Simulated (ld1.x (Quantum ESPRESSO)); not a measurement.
# Pseudopotential generation for arsenic: TM, LDA (PZ), part 2 of 2

Aim: build the potential from the settings below, then test how well it stands in for the atom: other configurations, scattering, ghost states and the plane-wave cutoff that it needs.

ld1.x (Quantum ESPRESSO) 7.5; LDA (PZ), scalar-relativistic. Step numbers count through all parts.

### 3 Configuration tests

As.test.in reads:

```
 &input
   title='As', zed=33., rel=1, dft='PZ', iswitch=2,
   config='[Ar] 3d10 4s2 4p2'
 /
 &test
   file_pseudo='As.UPF', nconf=10,
   configts(1)='3s2 3p6 3d10 4s2 4p2',
   configts(2)='3s2 3p6 3d10 4s2 4p3',
   configts(3)='3s2 3p6 3d10 4s2 4p1',
   configts(4)='3s2 3p6 3d10 4s2 4p0',
   configts(5)='3s1 3p6 3d10 4s2 4p3',
   configts(6)='3s2 3p6 3d9 4s2 4p4',
   configts(7)='3s2 3p6 3d10 4s2 4p3.3',
   configts(8)='3s2 3p6 3d10 4s1 4p3',
   configts(9)='3s2 3p6 3d10 4s2 4p2', lsdts(9)=1,
   configts(10)='3s2 3p6 3d10 4s2 4p3', lsdts(10)=1
 /
```

Run with:

```bash
$ ld1.x < As.test.in > As.test.out
```

As.test.out, the pseudopotential blocks:

```text
     ---------------------- Testing the pseudopotential ----------------------

     As
     scalar relativistic calculation

     atomic number is 33.00   valence charge is 23.00
     dft =PZ   lsd =0 sic =0 latt =0  beta=0.20 tr2=1.0E-14
     mesh =1209 r(mesh) =  99.83237 xmin = -7.00 dx = 0.01250

     n l     nl             e AE (Ry)        e PS (Ry)    De AE-PS (Ry)
     1 0     3S   1( 2.00)      -14.64862      -14.64863        0.00001
     2 1     3P   1( 6.00)      -10.52635      -10.52639        0.00003
     3 2     3D   1(10.00)       -3.72460       -3.72462        0.00002
     2 0     4S   1( 2.00)       -1.73510       -1.78432        0.04922  !
     3 1     4P   1( 2.00)       -0.99552       -0.96502       -0.03049  !

     eps = 3.3E-15  iter = 17

     Etot =   -4514.816057 Ry,   -2257.408029 Ha,  -61427.201784 eV
     Etotps =  -709.041521 Ry,    -354.520760 Ha,   -9647.001342 eV

     Ekin =     366.032434 Ry,     183.016217 Ha,    4980.124970 eV
     Encl =   -1433.559816 Ry,    -716.779908 Ha,  -19504.574926 eV
     Ehrt =     530.937938 Ry,     265.468969 Ha,    7223.778650 eV
     Ecxc =    -114.546140 Ry,     -57.273070 Ha,   -1558.479632 eV
     (Ecc =     -56.901309 Ry,     -28.450655 Ha,    -774.181753 eV)
     Epseu=     -57.905937 Ry,     -28.952968 Ha,    -787.850404 eV

     ---------------------- End of pseudopotential test ----------------------

     ---------------------- Testing the pseudopotential ----------------------

     As
     [...]
     n l     nl             e AE (Ry)        e PS (Ry)    De AE-PS (Ry)
     1 0     3S   1( 2.00)      -13.92781      -13.93673        0.00892  !
     2 1     3P   1( 6.00)       -9.80568       -9.81445        0.00877  !
     3 2     3D   1(10.00)       -3.00561       -3.01368        0.00807  !
     2 0     4S   1( 2.00)       -1.08063       -1.12409        0.04346  !
     3 1     4P   1( 3.00)       -0.39303       -0.36108       -0.03195  !

     eps = 1.7E-15  iter = 17

     Etot =   -4515.501452 Ry,   -2257.750726 Ha,  -61436.527055 eV
     Etotps =  -709.695131 Ry,    -354.847565 Ha,   -9655.894157 eV
     dEtot_ae =      -0.685395 Ry
     dEtot_ps =      -0.653610 Ry,   Delta E=      -0.031785 Ry

     [...]
     ---------------------- End of pseudopotential test ----------------------

     ---------------------- Testing the pseudopotential ----------------------

     As
     [...]
     n l     nl             e AE (Ry)        e PS (Ry)    De AE-PS (Ry)
     1 0     3S   1( 2.00)      -15.50316      -15.49290       -0.01026  !
     2 1     3P   1( 6.00)      -11.38051      -11.37047       -0.01004  !
     3 2     3D   1(10.00)       -4.57524       -4.56636       -0.00888  !
     2 0     4S   1( 2.00)       -2.48256       -2.54514        0.06258  !
     3 1     4P   1( 1.00)       -1.68735       -1.66468       -0.02267  !

     eps = 2.1E-15  iter = 12

     Etot =   -4513.481142 Ry,   -2256.740571 Ha,  -61409.039328 eV
     Etotps =  -707.733481 Ry,    -353.866740 Ha,   -9629.204550 eV
     dEtot_ae =       1.334916 Ry
     dEtot_ps =       1.308040 Ry,   Delta E=       0.026876 Ry

     [...]
     ---------------------- End of pseudopotential test ----------------------

     ---------------------- Testing the pseudopotential ----------------------

     As
     [...]
     n l     nl             e AE (Ry)        e PS (Ry)    De AE-PS (Ry)
     1 0     3S   1( 2.00)      -16.46644      -16.44120       -0.02524  !
     2 1     3P   1( 6.00)      -12.34309      -12.31825       -0.02485  !
     3 2     3D   1(10.00)       -5.53221       -5.51029       -0.02191  !
     2 0     4S   1( 2.00)       -3.29733       -3.38111        0.08378  !
     3 1     4P   1( 0.00)       -2.44402       -2.43728       -0.00675  !

     eps = 2.0E-15  iter = 14

     Etot =   -4511.420230 Ry,   -2255.710115 Ha,  -61380.999203 eV
     Etotps =  -705.687952 Ry,    -352.843976 Ha,   -9601.373714 eV
     dEtot_ae =       3.395827 Ry
     dEtot_ps =       3.353569 Ry,   Delta E=       0.042258 Ry

     [...]
     ---------------------- End of pseudopotential test ----------------------

     ---------------------- Testing the pseudopotential ----------------------

     As
     [...]
     n l     nl             e AE (Ry)        e PS (Ry)    De AE-PS (Ry)
     1 0     3S   1( 1.00)      -15.58851      -15.66798        0.07947  !
     2 1     3P   1( 6.00)      -11.44872      -11.51032        0.06161  !
     3 2     3D   1(10.00)       -4.59666       -4.63219        0.03553  !
     2 0     4S   1( 2.00)       -1.94329       -2.02026        0.07697  !
     3 1     4P   1( 3.00)       -1.13371       -1.09041       -0.04331  !

     eps = 5.0E-16  iter = 17

     Etot =   -4500.766391 Ry,   -2250.383196 Ha,  -61236.046336 eV
     Etotps =  -694.913171 Ry,    -347.456586 Ha,   -9454.775354 eV
     dEtot_ae =      14.049666 Ry
     dEtot_ps =      14.128350 Ry,   Delta E=      -0.078683 Ry

     [...]
     ---------------------- End of pseudopotential test ----------------------

     ---------------------- Testing the pseudopotential ----------------------

     As
     [...]
     n l     nl             e AE (Ry)        e PS (Ry)    De AE-PS (Ry)
     1 0     3S   1( 2.00)      -14.76417      -14.80917        0.04500  !
     2 1     3P   1( 6.00)      -10.62526      -10.66659        0.04133  !
     3 2     3D   1( 9.00)       -3.79180       -3.80793        0.01612  !
     2 0     4S   1( 2.00)       -1.24504       -1.31291        0.06787  !
     3 1     4P   1( 4.00)       -0.48557       -0.44655       -0.03902  !

     eps = 6.3E-15  iter = 22

     Etot =   -4512.546295 Ry,   -2256.273147 Ha,  -61396.320092 eV
     Etotps =  -706.691226 Ry,    -353.345613 Ha,   -9615.023951 eV
     dEtot_ae =       2.269762 Ry
     dEtot_ps =       2.350295 Ry,   Delta E=      -0.080532 Ry

     [...]
     ---------------------- End of pseudopotential test ----------------------

     ---------------------- Testing the pseudopotential ----------------------

     As
     [...]
     n l     nl             e AE (Ry)        e PS (Ry)    De AE-PS (Ry)
     1 0     3S   1( 2.00)      -13.74440      -13.75714        0.01274  !
     2 1     3P   1( 6.00)       -9.62227       -9.63482        0.01255  !
     3 2     3D   1(10.00)       -2.82242       -2.83414        0.01173  !
     2 0     4S   1( 2.00)       -0.90892       -0.95328        0.04436  !
     3 1     4P   1( 3.30)       -0.23542       -0.20512       -0.03030  !

     eps = 6.9E-15  iter = 19

     Etot =   -4515.595388 Ry,   -2257.797694 Ha,  -61437.805118 eV
     Etotps =  -709.779703 Ry,    -354.889852 Ha,   -9657.044830 eV
     dEtot_ae =      -0.779331 Ry
     dEtot_ps =      -0.738183 Ry,   Delta E=      -0.041148 Ry

     [...]
     ---------------------- End of pseudopotential test ----------------------

     ---------------------- Testing the pseudopotential ----------------------

     As
     [...]
     n l     nl             e AE (Ry)        e PS (Ry)    De AE-PS (Ry)
     1 0     3S   1( 2.00)      -14.77285      -14.81396        0.04111  !
     2 1     3P   1( 6.00)      -10.64997      -10.68862        0.03864  !
     3 2     3D   1(10.00)       -3.84525       -3.88061        0.03536  !
     2 0     4S   1( 1.00)       -1.80200       -1.86779        0.06579  !
     3 1     4P   1( 3.00)       -1.04788       -1.02268       -0.02520  !

     eps = 4.0E-15  iter = 18

     Etot =   -4514.069179 Ry,   -2257.034589 Ha,  -61417.039983 eV
     Etotps =  -708.209243 Ry,    -354.104622 Ha,   -9635.677628 eV
     dEtot_ae =       0.746879 Ry
     dEtot_ps =       0.832278 Ry,   Delta E=      -0.085399 Ry

     [...]
     ---------------------- End of pseudopotential test ----------------------

     ---------------------- Testing the pseudopotential ----------------------

     As
     [...]
     n l     nl             e AE (Ry)        e PS (Ry)    De AE-PS (Ry)
     1 0     3S   1( 1.00)      -14.64363      -14.64617        0.00254
     2 1     3P   1( 3.00)      -10.52217      -10.52453        0.00236
     3 2     3D   1( 5.00)       -3.72340       -3.72500        0.00160
     2 0     4S   1( 1.00)       -1.77809       -1.81486        0.03677  !
     3 1     4P   1( 2.00)       -1.03791       -0.99591       -0.04200  !
     1 0     3S   2( 1.00)      -14.63429      -14.63839        0.00410
     2 1     3P   2( 3.00)      -10.51123      -10.51557        0.00434
     3 2     3D   2( 5.00)       -3.70633       -3.71158        0.00525  !
     2 0     4S   2( 1.00)       -1.66686       -1.74051        0.07365  !
     3 1     4P   2( 0.00)       -0.92785       -0.92197       -0.00588  !

     eps = 9.1E-15  iter = 17

     Etot =   -4514.869607 Ry,   -2257.434803 Ha,  -61427.930360 eV
     Etotps =  -709.078272 Ry,    -354.539136 Ha,   -9647.501374 eV
     dEtot_ae =      -0.053549 Ry
     dEtot_ps =      -0.036752 Ry,   Delta E=      -0.016798 Ry

     [...]
     ---------------------- End of pseudopotential test ----------------------

     ---------------------- Testing the pseudopotential ----------------------

     As
     [...]
     n l     nl             e AE (Ry)        e PS (Ry)    De AE-PS (Ry)
     1 0     3S   1( 1.00)      -13.90968      -13.92534        0.01565  !
     2 1     3P   1( 3.00)       -9.78853       -9.80379        0.01526  !
     3 2     3D   1( 5.00)       -2.99224       -3.00585        0.01361  !
     2 0     4S   1( 1.00)       -1.12438       -1.15599        0.03160  !
     3 1     4P   1( 3.00)       -0.43605       -0.39412       -0.04194  !
     1 0     3S   2( 1.00)      -13.89823      -13.91581        0.01758  !
     2 1     3P   2( 3.00)       -9.77514       -9.79283        0.01770  !
     3 2     3D   2( 5.00)       -2.97119       -2.98931        0.01812  !
     2 0     4S   2( 1.00)       -0.98387       -1.06047        0.07660  !
     3 1     4P   2( 0.00)       -0.30100       -0.30029       -0.00072

     eps = 6.1E-15  iter = 21

     Etot =   -4515.598786 Ry,   -2257.799393 Ha,  -61437.851342 eV
     Etotps =  -709.764708 Ry,    -354.882354 Ha,   -9656.840813 eV
     dEtot_ae =      -0.782728 Ry
     dEtot_ps =      -0.723188 Ry,   Delta E=      -0.059540 Ry

     [...]
     ---------------------- End of pseudopotential test ----------------------
```

The tests as a table, with energies relative to 3s2 3p6 3d10 4s2 4p2. Spin-polarised rows fill open shells by Hund's rule and count from the unpolarised reference.

```csv
valence configuration,charge,ΔE all-electron (eV),error AE − PS (meV)
3s2 3p6 3d10 4s2 4p3,0,-9.325,-432
3s2 3p6 3d10 4s2 4p1,+2,18.162,+366
3s2 3p6 3d10 4s2 4p0,+3,46.203,+575
3s1 3p6 3d10 4s2 4p3,+1,191.155,-1071
3s2 3p6 3d9 4s2 4p4,0,30.882,-1096
3s2 3p6 3d10 4s2 4p3.3,-0.3,-10.603,-560
3s2 3p6 3d10 4s1 4p3,+1,10.162,-1162
3s2 3p6 3d10 4s2 4p2 (spin-polarised),+1,-0.729,-229
3s2 3p6 3d10 4s2 4p3 (spin-polarised),0,-10.650,-810
```

### 4 Does it scatter like the atom?

Taken from the files of the generation run. The phase is arctan(r·u′/u) with u = r·R, unwrapped, with energies in Ry. A pole is an energy at which the radial function vanishes at the test radius. The pseudo phase is shifted by a multiple of π to meet the all-electron one at the reference energy. Levels narrower than the energy grid can be missing from the poles. The last column is the largest difference on the grid between −1 and +1 Ry.

| channel | radius (bohr) | reference (Ry) | poles AE | poles PS | window around the reference with phases within 0.05 rad (Ry) | largest difference near zero (rad) |
| --- | --- | --- | --- | --- | --- | --- |
| s | 1.25 | -14.65 | -14.15 | -14.15 | below -1.8 | 0.223 |
| p | 1.25 | -10.53 | -9.85 | -9.85 | below -0.2 | 0.081 |
| d | 1.25 | -3.72 | -2.69 | -2.68 | below 3.2 | 0.015 |

Phases (rad) along the scan:

| E (Ry) | s AE | s PS | p AE | p PS |
| --- | --- | --- | --- | --- |
| -17.00 | 1.252 | 1.252 | 1.329 | 1.330 |
| -16.04 | 1.138 | 1.137 | 1.314 | 1.315 |
| -15.08 | -0.180 | -0.183 | 1.293 | 1.294 |
| -14.12 | -1.579 | -1.579 | 1.263 | 1.265 |
| -13.16 | -1.699 | -1.699 | 1.212 | 1.214 |
| -12.20 | -1.747 | -1.748 | 1.090 | 1.093 |
| -11.24 | -1.779 | -1.780 | 0.346 | 0.352 |
| -10.28 | -1.804 | -1.806 | -1.437 | -1.437 |
| -9.32 | -1.829 | -1.830 | -1.653 | -1.652 |
| -8.36 | -1.854 | -1.856 | -1.728 | -1.726 |
| -7.40 | -1.881 | -1.885 | -1.774 | -1.770 |
| -6.44 | -1.913 | -1.918 | -1.809 | -1.805 |
| -5.48 | -1.952 | -1.959 | -1.843 | -1.837 |
| -4.52 | -2.001 | -2.012 | -1.877 | -1.869 |
| -3.56 | -2.064 | -2.082 | -1.917 | -1.905 |
| -2.60 | -2.152 | -2.182 | -1.964 | -1.946 |
| -1.64 | -2.278 | -2.333 | -2.023 | -1.998 |
| -0.68 | -2.472 | -2.574 | -2.103 | -2.064 |
| 0.28 | -2.774 | -2.956 | -2.216 | -2.154 |
| 1.24 | -3.200 | -3.447 | -2.387 | -2.281 |
| 2.20 | -3.642 | -3.866 | -2.657 | -2.471 |
| 3.16 | -3.971 | -4.139 | -3.061 | -2.760 |
| 4.12 | -4.183 | -4.308 | -3.527 | -3.158 |

### 5 Plane-wave convergence, by spherical Bessel functions

A separate test, outside the generator: the pseudo-atom's Hamiltonian at the reference potential is diagonalised in spherical Bessel functions j_l(qr) that vanish at 20 bohr, with q² up to the cutoff.

All-electron valence levels (Ry): 3s -14.6486, 4s -1.7351, 3p -10.5264, 4p -0.9955, 3d -3.7246. The lowest levels of each channel (Ry) by cutoff; the last column sums, over occupied levels, occupation times the distance from the level at 400 Ry. A positive value at high cutoff is not a bound level.

| cutoff (Ry) | s #1 | s #2 | p #1 | p #2 | d #1 | f #1 | Σ f·Δε (mRy) |
| --- | --- | --- | --- | --- | --- | --- | --- |
| 8 | -10.6817 | -1.1157 | -2.5416 | -0.3787 | -0.3145 | -0.0510 | 92453.4 |
| 18 | -13.8976 | -1.5878 | -4.6144 | -0.5638 | -0.4219 | -0.0510 | 71195.8 |
| 35 | -14.4809 | -1.7686 | -7.3949 | -0.7985 | -0.6283 | -0.0510 | 50451.6 |
| 55 | -14.5134 | -1.7793 | -9.4139 | -0.9289 | -1.1286 | -0.0510 | 32987.1 |
| 90 | -14.6249 | -1.7817 | -10.4540 | -0.9584 | -2.5528 | -0.0510 | 12218.2 |
| 140 | -14.6422 | -1.7822 | -10.5253 | -0.9608 | -3.6095 | -0.0510 | 1182.5 |
| 230 | -14.6483 | -1.7842 | -10.5262 | -0.9648 | -3.7239 | -0.0510 | 9.3 |
| 400 | -14.6486 | -1.7843 | -10.5264 | -0.9650 | -3.7246 | -0.0510 | 0.0 |

The sum stays within 10 mRy from 230 Ry and within 1 mRy only somewhere over 300 Ry. The sum leaves out empty levels, which can need more. Ghost test: no level below the all-electron spectrum of its channel (s, p, d, f tested).

### 6 Outcome

This closing draws on all 2 parts.

| quantity | value |
| --- | --- |
| cutoffs for 10 and 1 mRy, occupied levels | 230 Ry and over 300 Ry |
| bound ghosts | none found |
| largest miss of a reference level | 670 meV (4s) |
| largest test error (AE − PS), unpolarised tests | -1162 meV, for 3s2 3p6 3d10 4s1 4p3 |
| largest phase difference near zero energy, channels read | 0.223 rad |

**Reading.** Already in the reference configuration the 4s level is off by 670 meV; it has no partial wave or projector of its own. The worst unpolarised test, 3s2 3p6 3d10 4s1 4p3, is off by 1162 meV on 10.2 eV; by total energies transferability rates as poor. The potential is very hard: the looser tolerance needs 230 Ry. The tighter tolerance needs over 300 Ry, and converged work needs a cutoff nearer that. It is free of bound ghosts as far as tested. Near zero energy the largest phase difference among the channels read is 0.22 rad, in the s channel.

The run behind this took 3.7 s on one thread (processor not recorded).
